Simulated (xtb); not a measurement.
# C2H5BO (SMILES BOC=C): levels of theory compared

Aim: a comparison of 3 runs (GFN2-xTB, GFN0-xTB, GFN1-xTB) of C2H5BO. 

The calculation is run with xtb 6.7.1.

6 further runs of the same task are left out: 6 set aside as unsound or not needed.

### Step 1. The molecule

C2H5BO: 9 atoms, total charge 0, spin state singlet. As SMILES, `BOC=C`. One bond was lengthened or shortened from a relaxed shape.

Bond lengths: B1–O2 1.350 Å, O2–C3 1.366 Å, C3–C4 1.717 Å, B1–H5 1.193 Å, B1–H6 1.201 Å, C3–H7 1.087 Å, C4–H8 1.081 Å, C4–H9 1.083 Å. Angles: B1–O2–C3 122.1°, O2–C3–C4 121.5°, O2–B1–H5 116.7°, O2–B1–H6 119.8°, O2–C3–H7 114.8°, C4–C3–H7 123.7°, C3–C4–H8 119.7°, C3–C4–H9 121.3°, H5–B1–H6 123.6°, H8–C4–H9 119.0°.

### Step 2. Energy and forces at GFN2-xTB (run 1)

Contents of xtb.inp:

```
$chrg 0
$spin 0
$end
```

Contents of start.xyz:

```xyz
9

B     -0.31988     2.15980    -0.16430
O      0.00082     0.89250    -0.50110
C     -0.08368    -0.13931     0.38960
C      0.32960    -1.74510    -0.05540
H     -0.21028     2.98530    -1.01920
H     -0.69288     2.40420     0.95040
H     -0.42808     0.14190     1.38190
H      0.25180    -2.54000     0.67290
H      0.66890    -1.98180    -1.05580
```

Run with:

```sh
$ xtb start.xyz -I xtb.inp --grad -P 1 > run.log 2> xtb.err
```

What it wrote:

```text
* xtb version 6.7.1
[...]
          :  # basis functions                  21          :
[...]
          :  # electrons                        22          :
[...]
          :  Hamiltonian                  GFN2-xTB          :
[...]
          :  net charge                          0          :
          :  unpaired electrons                  0          :
[...]
   *** convergence criteria satisfied after 13 iterations ***
[...]
         ::                     SUMMARY                     ::
         :::::::::::::::::::::::::::::::::::::::::::::::::::::
         :: total energy             -12.042122633055 Eh    ::
         :: gradient norm              0.209504931611 Eh/a0 ::
         :: HOMO-LUMO gap              2.158019743940 eV    ::
         ::.................................................::
         :: SCC energy               -12.142215377549 Eh    ::
         :: -> isotropic ES            0.031859904298 Eh    ::
         :: -> anisotropic ES          0.004976654666 Eh    ::
         :: -> anisotropic XC          0.006711896997 Eh    ::
         :: -> dispersion             -0.003402105547 Eh    ::
         :: repulsion energy           0.100092744495 Eh    ::
         :: add. restraining           0.000000000000 Eh    ::
         :: total charge               0.000000000000 e     ::
         :::::::::::::::::::::::::::::::::::::::::::::::::::::
[...]
        11        2.0000           -0.3669401              -9.9849 (HOMO)
        12                         -0.2876343              -7.8269 (LUMO)
[...]
     #   Z          covCN         q      C6AA      α(0)
     1   5          2.674     0.317    16.916     6.915
     2   8          1.641    -0.239    17.984     5.724
     3   6          2.724     0.068    26.463     8.421
     4   6          2.766    -0.116    30.910     9.105
     5   1          0.930    -0.085     5.060     3.517
     6   1          0.926    -0.112     5.986     3.826
     7   1          0.925     0.049     2.326     2.385
     8   1          0.926     0.055     2.264     2.353
     9   1          0.925     0.063     2.168     2.303
[...]
molecular dipole:
                 x           y           z       tot (Debye)
 q only:       -0.030      -0.216       0.227
   full:       -0.031      -0.315       0.288       1.088
molecular quadrupole (traceless):
[...]
          | TOTAL ENERGY              -12.042122633055 Eh   |
          | GRADIENT NORM               0.209504931611 Eh/α |
          | HOMO-LUMO GAP               2.158019743940 eV   |
           -------------------------------------------------
[...]
```

Standard error:

```text
normal termination of xtb
```

Wall time 0.022 s (1 thread of Arm Neoverse V1, shared host).

### Step 3. Energy and gradient at GFN0-xTB (run 2)

Contents of coord:

```
$coord
     -0.604483703019      4.081421035336     -0.310482002276  b
      0.001551465148      1.686571117598     -0.946941761050  o
     -0.158130392383     -0.263248297791      0.736237298154  c
      0.622853730677     -3.297761060084     -0.104690827304  c
     -0.397369719760      5.641389951215     -1.926008866219  h
     -1.309351547505      4.543270100195      1.795995708844  h
     -0.808952069704      0.268142688454      2.611412531620  h
      0.475833038181     -4.799904356549      1.271596709261  h
      1.264037804762     -3.745059233783     -1.995172842380  h
$end
```

Run with:

```sh
$ xtb --gfn 0 --grad -- coord > coord.out 2> xtb.err
```

What it wrote:

```text
* xtb version 6.7.1
[...]
          :  # basis functions                  26          :
[...]
          :  # electrons                        22          :
[...]
 Zeroth order Hamiltonian       ...        0 min,  0.000 sec ( 16.767%)
[...]
         ::                     SUMMARY                     ::
         :::::::::::::::::::::::::::::::::::::::::::::::::::::
         :: total energy             -11.520369061908 Eh    ::
         :: gradient norm              0.167034065195 Eh/a0 ::
         :: HOMO-LUMO gap              2.161316382764 eV    ::
         ::.................................................::
         :: H0 energy                -11.585653101596 Eh    ::
         :: repulsion energy           0.112889601223 Eh    ::
         :: electrostat energy        -0.024648246125 Eh    ::
         :: -> Gsolv                   0.000000000000 Eh    ::
         ::    -> Gsasa                0.000000000000 Eh    ::
         ::    -> Gshift               0.000000000000 Eh    ::
         :: dispersion energy         -0.001566505428 Eh    ::
         :: short-range corr.         -0.021390809982 Eh    ::
         :: add. restraining           0.000000000000 Eh    ::
         :: total charge               0.000000000000 e     ::
         :::::::::::::::::::::::::::::::::::::::::::::::::::::
[...]
        11        2.0000           -0.3893792             -10.5955 (HOMO)
        12                         -0.3099522              -8.4342 (LUMO)
[...]
     #   Z          covCN         q      C6AA      α(0)
     1   5          2.674    -0.040    38.022    10.093
     2   8          1.641    -0.303    18.926     5.884
     3   6          2.724     0.135    26.457     8.393
     4   6          2.766    -0.371    40.871    10.436
     5   1          0.930     0.099     1.798     2.097
     6   1          0.926     0.078     2.000     2.212
     7   1          0.925     0.060     2.195     2.317
     8   1          0.926     0.161     1.321     1.797
     9   1          0.925     0.182     1.193     1.708
[...]
          | TOTAL ENERGY              -11.520369061908 Eh   |
          | GRADIENT NORM               0.167034065195 Eh/α |
          | HOMO-LUMO GAP               2.161316382764 eV   |
           -------------------------------------------------
[...]
```

Standard error:

```text
normal termination of xtb
```

It took 0.022 s on 1 thread of Arm Neoverse V1, shared host.

### Step 4. Energy and forces at GFN1-xTB (run 3)

Contents of input.inp:

```
$chrg 0
$spin 0
$end
```

Contents of mol.xyz:

```xyz
9
start
B     -0.319879     2.159795    -0.164300
O      0.000821     0.892495    -0.501100
C     -0.083679    -0.139305     0.389600
C      0.329600    -1.745100    -0.055400
H     -0.210279     2.985295    -1.019200
H     -0.692879     2.404195     0.950400
H     -0.428079     0.141895     1.381900
H      0.251800    -2.540000     0.672900
H      0.668900    -1.981800    -1.055800
```

Run with:

```sh
$ xtb mol.xyz -I input.inp --grad --gfn1 > out.txt 2> xtb.err
```

What it wrote:

```text
* xtb version 6.7.1
[...]
          :  # basis functions                  26          :
[...]
          :  # electrons                        22          :
[...]
          :  Hamiltonian                  GFN1-xTB          :
[...]
          :  net charge                          0          :
          :  unpaired electrons                  0          :
[...]
   *** convergence criteria satisfied after 12 iterations ***
[...]
         ::                     SUMMARY                     ::
         :::::::::::::::::::::::::::::::::::::::::::::::::::::
         :: total energy             -12.908130456559 Eh    ::
         :: gradient norm              0.217471967962 Eh/a0 ::
         :: HOMO-LUMO gap              2.220577561521 eV    ::
         ::.................................................::
         :: SCC energy               -13.017287570869 Eh    ::
         :: -> electrostatic           0.026955058686 Eh    ::
         :: repulsion energy           0.111141528711 Eh    ::
         :: dispersion energy         -0.001984414402 Eh    ::
         :: halogen bond corr.         0.000000000000 Eh    ::
         :: add. restraining           0.000000000000 Eh    ::
         :: total charge               0.000000000000 e     ::
         :::::::::::::::::::::::::::::::::::::::::::::::::::::
[...]
        11        2.0000           -0.3960590             -10.7773 (HOMO)
        12                         -0.3144543              -8.5567 (LUMO)
[...]
     #   Z sym  total        # sym  WBO       # sym  WBO       # sym  WBO
 ---------------------------------------------------------------------------
     1   5      3.185 --     2      1.166     5      0.960     6      0.947
     2   8      2.332 --     1      1.166     3      1.061
     3   6      3.876 --     4      1.804     2      1.061     7      0.974
     4   6      3.969 --     3      1.804     8      0.994     9      0.991
     5   1      1.006 --     1      0.960
     6   1      0.993 --     1      0.947
     7   1      1.015 --     3      0.974
     8   1      1.006 --     4      0.994
     9   1      1.003 --     4      0.991
 ---------------------------------------------------------------------------
[...]
          | TOTAL ENERGY              -12.908130456559 Eh   |
          | GRADIENT NORM               0.217471967962 Eh/α |
          | HOMO-LUMO GAP               2.220577561521 eV   |
           -------------------------------------------------
[...]
```

Standard error:

```text
normal termination of xtb
```

It took 0.022 s on 1 thread of Arm Neoverse V1, shared host.

### Step 5. Overview of the runs

| run | level | energy (Eh) | dipole moment (D) | HOMO energy (eV) | LUMO energy (eV) | wall time |
| --- | --- | --- | --- | --- | --- | --- |
| 1 | GFN2-xTB | -12.042123 | 1.09 | -9.98 | -7.83 | 0.022 s |
| 2 | GFN0-xTB | -11.520369 | 4.16 | -10.60 | -8.43 | 0.022 s |
| 3 | GFN1-xTB | -12.908130 | 1.26 | -10.78 | -8.56 | 0.022 s |

### Step 6. Summary of results

```
                       quantity         value
            run 3: total energy  -12.90813 Eh
           run 3: dipole moment        1.26 D
             run 3: HOMO energy     -10.78 eV
             run 3: LUMO energy      -8.56 eV
           run 3: HOMO–LUMO gap       2.22 eV
       run 3: dispersion energy  -5.21 kJ/mol
run 3: largest force on an atom    7.976 eV/Å
```

What this shows: The dipole moment (its size) runs from 1.09 D (GFN2-xTB) to 4.16 D (GFN0-xTB). The HOMO–LUMO gap runs from 2.16 eV (GFN2-xTB) to 2.22 eV (GFN1-xTB). Force-field and semi-empirical energies have zeros of their own, so their totals don't compare. All runs together took 0.066 s, the longest 0.022 s.
